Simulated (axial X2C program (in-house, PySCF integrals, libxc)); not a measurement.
# GaC⁺: from the state search to constants, part 2 of 2

Computed with an in-house X2C program for linear molecules on PySCF integrals; all-electron X2C, Ga dyall-cv3z, C dyall-v3z. Earlier steps stand in the parts before.

## (9) PBE0, 2c

State followed: Ω = 1 (excess of +ω over −ω: ω = -1/2, ω = 3/2). The scan is laid around 2.060 Å, a first estimate of the minimum, and this SCF restarts from the orbitals of the search.

The SCF at the reference distance of 2.060 Å:

```text
two-component X2C + atomic mean field  PBE0
basis functions 150  fitting functions 881  grid points 5077
iter        total energy     max residual
   1      -1980.645304890     4.93e-06
   2      -1980.645304891     3.60e-06
converged
one-electron -2842.02806355  Coulomb 895.06903573  exact exchange -19.81502098  xc functional -61.00548382  nuclear repulsion 47.78007827  atomic mean-field constant -0.64585053
```

Along the bond, energies from the lowest point:

| R (Å) | E (eV) | μ (D) | HOMO (eV) | LUMO (eV) | iterations |
| --- | --- | --- | --- | --- | --- |
| 1.792 | 0.3174 | -0.84 | -14.91 | -11.26 | 13 |
| 1.875 | 0.1188 | -0.85 | -14.66 | -11.29 | 13 |
| 1.936 | 0.0419 | -0.84 | -14.49 | -11.28 | 13 |
| 1.998 | 0.0067 | -0.82 | -14.34 | -11.26 | 13 |
| 2.060 | 0.0000 | -0.80 | -14.19 | -11.21 | 2 |
| 2.132 | 0.0155 | -0.78 | -14.03 | -11.14 | 13 |
| 2.204 | 0.0460 | -0.76 | -13.88 | -11.05 | 12 |
| 2.297 | 0.0956 | -0.75 | -13.69 | -10.92 | 13 |
| 2.410 | 0.1596 | -0.76 | -13.47 | -10.75 | 13 |
| 2.575 | 0.2429 | -0.82 | -13.17 | -10.46 | 13 |

Dipoles are positive if C is the positive end and refer to the centre of mass.

Outer spinors at the reference distance:

```json
{"ω": "-1/2", "occupied": "yes", "ε (eV)": "-31.16", "atomic character": "99% Ga d", "λ mixture": "51% σ, 49% π"}
{"ω": "1/2", "occupied": "yes", "ε (eV)": "-31.15", "atomic character": "99% Ga d", "λ mixture": "52% σ, 48% π"}
{"ω": "3/2", "occupied": "yes", "ε (eV)": "-31.12", "atomic character": "100% Ga d", "λ mixture": "80% δ, 20% π"}
{"ω": "-3/2", "occupied": "yes", "ε (eV)": "-31.12", "atomic character": "100% Ga d", "λ mixture": "81% δ, 19% π"}
{"ω": "-1/2", "occupied": "yes", "ε (eV)": "-30.75", "atomic character": "99% Ga d", "λ mixture": "51% π, 49% σ"}
{"ω": "1/2", "occupied": "yes", "ε (eV)": "-30.74", "atomic character": "99% Ga d", "λ mixture": "52% π, 48% σ"}
{"ω": "-5/2", "occupied": "yes", "ε (eV)": "-30.69", "atomic character": "100% Ga d", "λ mixture": "100% δ"}
{"ω": "3/2", "occupied": "yes", "ε (eV)": "-30.69", "atomic character": "100% Ga d", "λ mixture": "80% π, 20% δ"}
{"ω": "5/2", "occupied": "yes", "ε (eV)": "-30.69", "atomic character": "100% Ga d", "λ mixture": "100% δ"}
{"ω": "-3/2", "occupied": "yes", "ε (eV)": "-30.68", "atomic character": "100% Ga d", "λ mixture": "81% π, 19% δ"}
{"ω": "1/2", "occupied": "yes", "ε (eV)": "-24.09", "atomic character": "69% C s, 12% Ga s, 9% Ga p", "λ mixture": "100% σ"}
{"ω": "-1/2", "occupied": "yes", "ε (eV)": "-21.31", "atomic character": "55% C s, 25% Ga s, 8% Ga p", "λ mixture": "100% σ"}
{"ω": "1/2", "occupied": "yes", "ε (eV)": "-16.96", "atomic character": "54% Ga s, 31% C p, 10% C s", "λ mixture": "100% σ"}
{"ω": "-1/2", "occupied": "yes", "ε (eV)": "-16.12", "atomic character": "53% Ga s, 18% C s, 13% Ga p", "λ mixture": "100% σ"}
{"ω": "-1/2", "occupied": "yes", "ε (eV)": "-14.20", "atomic character": "86% C p, 9% Ga p, 4% Ga d", "λ mixture": "100% π"}
{"ω": "3/2", "occupied": "yes", "ε (eV)": "-14.19", "atomic character": "86% C p, 8% Ga p, 4% Ga d", "λ mixture": "100% π"}
{"ω": "1/2", "occupied": "no", "ε (eV)": "-11.21", "atomic character": "48% C p, 30% Ga p, 19% Ga s", "λ mixture": "100% σ"}
{"ω": "-1/2", "occupied": "no", "ε (eV)": "-10.27", "atomic character": "59% C p, 27% Ga p, 7% Ga s", "λ mixture": "100% σ"}
{"ω": "1/2", "occupied": "no", "ε (eV)": "-9.21", "atomic character": "54% Ga p, 44% C p", "λ mixture": "100% π"}
{"ω": "-3/2", "occupied": "no", "ε (eV)": "-9.16", "atomic character": "52% Ga p, 46% C p", "λ mixture": "100% π"}
```

PBE0 fields in the half plane through the axis: z from -2.4 to 4.2 Å across, distance from the axis 0.15 to 2.25 Å upwards; Ga lies at z = 0 and C at z = 2.060 Å; the ELF is damped to zero where the density is low.

log10 density (e/bohr³). Ten even steps from ' ' (-5.30 ) to '@' (1.37 ):
```
    ....::::::::::::::::::::::::::::......    
  ....::::--------------------------::::....  
....::::----======================----::::..  
..::::----==========================----::::..
..::----====++++++++++++++++++++++++==----::..
::::--====++++********++++********++++==--::..
::----==++++**##%%##**********##****++==--::::
::----==++**##%%@@%%##******##%%****++==----::
```

ELF. Ten even steps from '0' (0.00 ) to '9' (0.96 ):
```
00000000000000000000000
00000233321001122100000
00014666542112455420000
00157765443225788741000
00477643223347999862000
02676421212358999863100
04775225751258868863100
04774238383255090553100
```

Re = 2.047 Å, ωe = 378 cm⁻¹, ωexe = 9.04 cm⁻¹, Be = 0.3936 cm⁻¹, De = 0.398 eV, μ = -0.81 D.

## (10) HF, 2c

The SCF at the reference distance of 2.060 Å:

```text
two-component X2C + atomic mean field  HF
basis functions 150  fitting functions 881  grid points 5077
iter        total energy     max residual
   1      -1979.084884021     1.65e-01
   2      -1979.112181674     1.03e-02
   3      -1979.115096916     1.20e-02
   4      -1979.116390835     5.96e-03
   5      -1979.117750005     4.41e-03
   6      -1979.119449582     3.61e-03
   7      -1979.121144382     3.03e-03
   8      -1979.122038883     7.15e-04
   9      -1979.122044570     7.73e-04
  10      -1979.122075131     3.00e-04
  11      -1979.122077441     1.61e-04
  12      -1979.122078685     5.57e-05
  13      -1979.122078852     1.49e-05
  14      -1979.122078863     1.36e-05
  15      -1979.122078873     1.25e-05
  16      -1979.122078881     1.11e-05
  17      -1979.122078900     6.65e-06
  18      -1979.122078908     2.94e-06
  19      -1979.122078910     7.82e-07
converged
one-electron -2842.63196310  Coulomb 895.84014985  exact exchange -79.46449339  xc functional 0.00000000  nuclear repulsion 47.78007827  atomic mean-field constant -0.64585053
```

No constants are quoted: the lowest point is the long end of the scan.

## (11) B97-3, 2c

The SCF at the reference distance of 2.060 Å:

```text
two-component X2C + atomic mean field  B97-3
basis functions 150  fitting functions 881  grid points 5077
iter        total energy     max residual
   1      -1980.762957651     1.87e-02
   2      -1980.763648756     4.62e-03
   3      -1980.763617251     5.20e-03
   4      -1980.763858554     8.43e-04
   5      -1980.763866252     6.17e-04
   6      -1980.763873730     3.46e-04
   7      -1980.763878427     1.89e-04
   8      -1980.763882004     4.28e-05
   9      -1980.763882221     8.14e-06
  10      -1980.763882224     1.77e-06
  11      -1980.763882225     1.09e-06
converged
one-electron -2842.17023583  Coulomb 895.22492887  exact exchange -21.34763039  xc functional -59.60517261  nuclear repulsion 47.78007827  atomic mean-field constant -0.64585053
```

Re = 2.103 Å, ωe = 323 cm⁻¹, ωexe = 11.4 cm⁻¹, Be = 0.3728 cm⁻¹, De = 0.203 eV, μ = -0.85 D.

## (12) Correlated methods, 2c

Correlated methods: 6 electrons correlated (frozen shells, counted by type: Ga 3 s, 2 p, 1 d; C 1 s), 238 virtual spinors in MP2, 85 natural virtuals in coupled cluster.

Output of the correlated part at 2.060 Å:

```text
correlated 6  virtual 238  natural virtual 85  E(MP2) -0.102841808  MP2 remainder -0.001655019
iter   CCSD correlation   residual
   1     -0.117244925   1.17e-01
   2     -0.126290246   6.64e-02
   3     -0.129254684   3.75e-02
   4     -0.131382158   2.45e-02
   5     -0.132392127   1.34e-02
   6     -0.132736483   7.60e-03
   7     -0.132931599   4.52e-03
   8     -0.132933860   2.27e-03
   9     -0.132969352   1.08e-03
  10     -0.132973501   4.29e-04
  11     -0.132980784   1.68e-04
  12     -0.132981927   7.88e-05
  13     -0.132984032   4.42e-05
  14     -0.132985142   2.72e-05
  15     -0.132985874   2.04e-05
  16     -0.132986153   1.60e-05
  17     -0.132985995   1.16e-05
  18     -0.132985820   6.83e-06
  19     -0.132985703   2.70e-06
  20     -0.132985726   1.27e-06
  21     -0.132985727   8.62e-07
(T) -0.006540221  T1 0.0952  D1 0.1927  max T2 0.151
```

MP2: No constants are quoted: the lowest point is the long end of the scan.

CCSD: No constants are quoted: the lowest point is the long end of the scan.

CCSD(T): No constants are quoted: too few points lie around the minimum for a second fit to confirm the first.

## (13) A higher determinant, 2c

State: Ω = 2 (excess of +ω over −ω: ω = 1/2, ω = 3/2).

Output at the reference distance:

```text
two-component X2C + atomic mean field  PBE0
basis functions 150  fitting functions 881  grid points 5077
iter        total energy     max residual
   1      -1980.630129548     4.00e-05
   2      -1980.630129653     2.84e-05
   3      -1980.630129700     2.06e-05
   4      -1980.630129749     3.37e-06
   5      -1980.630129750     1.24e-06
converged
one-electron -2842.73615003  Coulomb 895.78459042  exact exchange -19.81574985  xc functional -60.99704802  nuclear repulsion 47.78007827  atomic mean-field constant -0.64585053
```

| R (Å) | E above the lowest PBE0 point (eV) |
| --- | --- |
| 1.792 | 1.478 |
| 1.875 | 1.012 |
| 1.936 | 0.757 |
| 1.998 | 0.562 |
| 2.060 | 0.413 |
| 2.132 | 0.284 |
| 2.204 | 0.192 |
| 2.297 | 0.113 |
| 2.410 | 0.059 |

No constants are quoted: the lowest point is the long end of the scan.

## (14) The 2c curves together

Energy (eV) of the followed determinant, 2c, from each level's lowest point:

| R (Å) | PBE0 | HF | MP2 (spin-contaminated) | CCSD | CCSD(T) | B97-3 |
| --- | --- | --- | --- | --- | --- | --- |
| 1.792 | 0.317 | 0.332 | 0.380 | n/a | n/a | 0.411 |
| 1.875 | 0.119 | 0.163 | 0.177 | 0.260 | 0.226 | 0.180 |
| 1.936 | 0.042 | 0.113 | 0.103 | 0.157 | 0.120 | 0.081 |
| 1.998 | 0.007 | 0.098 | 0.071 | 0.092 | 0.056 | 0.027 |
| 2.060 | 0.000 | 0.099 | 0.060 | 0.051 | 0.020 | 0.003 |
| 2.132 | 0.016 | 0.102 | 0.056 | 0.022 | 0.002 | 0.000 |
| 2.204 | 0.046 | 0.097 | 0.047 | 0.007 | 0.000 | 0.014 |
| 2.297 | 0.096 | 0.079 | 0.028 | 0.000 | 0.012 | 0.044 |
| 2.410 | 0.160 | 0.046 | 0.009 | n/a | n/a | 0.085 |
| 2.575 | 0.243 | 0.000 | 0.000 | n/a | n/a | 0.138 |

Time for the job: 81 s (1 thread of Arm Neoverse V1, shared host); peak memory 0.39 GiB.

## (15) Results

The summary covers parts 1 to 2.

Lowest determinant that the search found at its distance, spin-free: M_S = 1, Λ = 0 (beyond closed shells: π+α, π-α).

Lowest determinant that the search found at its distance, 2c: Ω = 1 (excess of +ω over −ω: ω = -1/2, ω = 3/2).

```
Hamiltonian  level  Re (Å)  ωe (cm⁻¹)  De (eV)  μ (D)
  spin-free   PBE0   2.046        378    0.398  -0.81
  spin-free  B97-3   2.103        323    0.204  -0.85
         2c   PBE0   2.047        378    0.398  -0.81
         2c  B97-3   2.103        323    0.203  -0.85
```

Dipoles are positive if C is the positive end and refer to the centre of mass. No constants: spin-free HF (the lowest point is the long end of the scan); spin-free MP2 (the lowest point is the long end of the scan); spin-free CCSD (the lowest point is the long end of the scan); spin-free CCSD(T) (too few points lie around the minimum for a second fit to confirm the first); 2c HF (the lowest point is the long end of the scan); 2c MP2 (the lowest point is the long end of the scan); 2c CCSD (the lowest point is the long end of the scan); 2c CCSD(T) (too few points lie around the minimum for a second fit to confirm the first).

Time per point (s) on 1 thread of Arm Neoverse V1, shared host (2c runs); the times are rough: PBE0 0.45, B97-3 0.48.

What this shows: At PBE0, going from spin-free to two-component changes Re by +1 mÅ, ωe by -0.1 %; the spin-free picture holds up (part of it comes from the scalar share of the two-electron terms). De moves by 0.00 eV; both De rest on single-determinant atoms, which can miss part of an open shell's spin–orbit lowering.

De refers to Ga+ + C, each in the lowest determinant found, which need not be this curve's own limit. The state is a single determinant with fixed occupations, the lowest that a limited PBE0 search found. De is counted from the lowest determinant-based energies of the atoms at the same level, without counterpoise correction. Density functionals use the spin component along the axis (collinear). With several unpaired electrons one determinant need not be a pure state. The spin-free determinant is spin-contaminated at some levels.
